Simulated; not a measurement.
This script makes vertical spin-state energies of C2H4O2Si, SMILES O=C=C(O)[SiH3] with the program through its Python package.

`spin_c2h4o2si.py`:
```python
# -*- coding: utf-8 -*-
"""Gap between spin states of C2H4O2Si at one geometry."""

import logging
import sys

import dft as az

logging.basicConfig(stream=sys.stdout, format="%(levelname)s:%(name)s:%(message)s")
logger = logging.getLogger("c2h4o2si")
logger.setLevel(logging.INFO)

mol = (
    az.Crystal.molecule()
    .atom("O", (1.2302, -1.7018, -1.9616))
    .atom("C", (0.8728, -0.8074, -1.2236))
    .atom("C", (0.4928, 0.1273, -0.402))
    .atom("O", (1.3556, 1.2974, -0.3805))
    .atom("Si", (-0.9088, -0.1949, 0.6545))
    .atom("H", (0.9195, 1.9181, 0.2859))
    .atom("H", (-2.1211, -0.3822, -0.119))
    .atom("H", (-0.651, -1.3332, 1.5604))
    .atom("H", (-1.1014, 1.0304, 1.5688))
)

calculation = mol.calculation()
calculation = calculation.basis(gaussian="def2-SVP")
calculation = calculation.functional("CAM-B3LYP").scf(lower_state_search="light")
found = {}
for unpaired in [0, 2, 4]:
    r = calculation.spin("collinear", total=unpaired).run(threads=1, pin="off").report
    s = unpaired / 2
    found[unpaired] = r["free_energy_ev"]
    logger.info(f"2S+1 = {unpaired + 1}: E = {found[unpaired]:.5f} eV, <S^2> = {abs(r['mean_field']['state']['spin_squared']):.3f} (pure state {s * (s + 1):.2f})")
lowest = min(found, key=found.get)
for unpaired, e in found.items():
    logger.info(f"multiplicity {unpaired + 1}: {(e - found[lowest]):.3f} eV above the lowest")
```

Which spin state is lowest at this geometry, and how far above lie the others?

In order: multiplicity 1 (+0.00 eV), multiplicity 3 (+1.99 eV) and multiplicity 5 (+9.99 eV), all at the one geometry.

The run itself:

Output of `python spin_c2h4o2si.py`:
```text
INFO:c2h4o2si:2S+1 = 1: E = -14098.80925 eV, <S^2> = 0.000 (pure state 0.00)
INFO:c2h4o2si:2S+1 = 3: E = -14096.81832 eV, <S^2> = 2.013 (pure state 2.00)
INFO:c2h4o2si:2S+1 = 5: E = -14088.81806 eV, <S^2> = 6.012 (pure state 6.00)
INFO:c2h4o2si:multiplicity 1: 0.000 eV above the lowest
INFO:c2h4o2si:multiplicity 3: 1.991 eV above the lowest
INFO:c2h4o2si:multiplicity 5: 9.991 eV above the lowest
```

What to keep in mind:
- These settings explore the input space; basis and method may be short of convergence.
- The geometry is a force-field or estimated start, not a minimum of this method, and the basis set is short of its limit. All parts are taken at fixed geometry, without zero-point energy.
- Run time: 56 s on 1 thread of Intel(R) Xeon(R) Platinum 8259CL CPU @ 2.50GHz (Skylake/Cascade Lake), with other jobs on the host, peak memory 0.37 GiB.
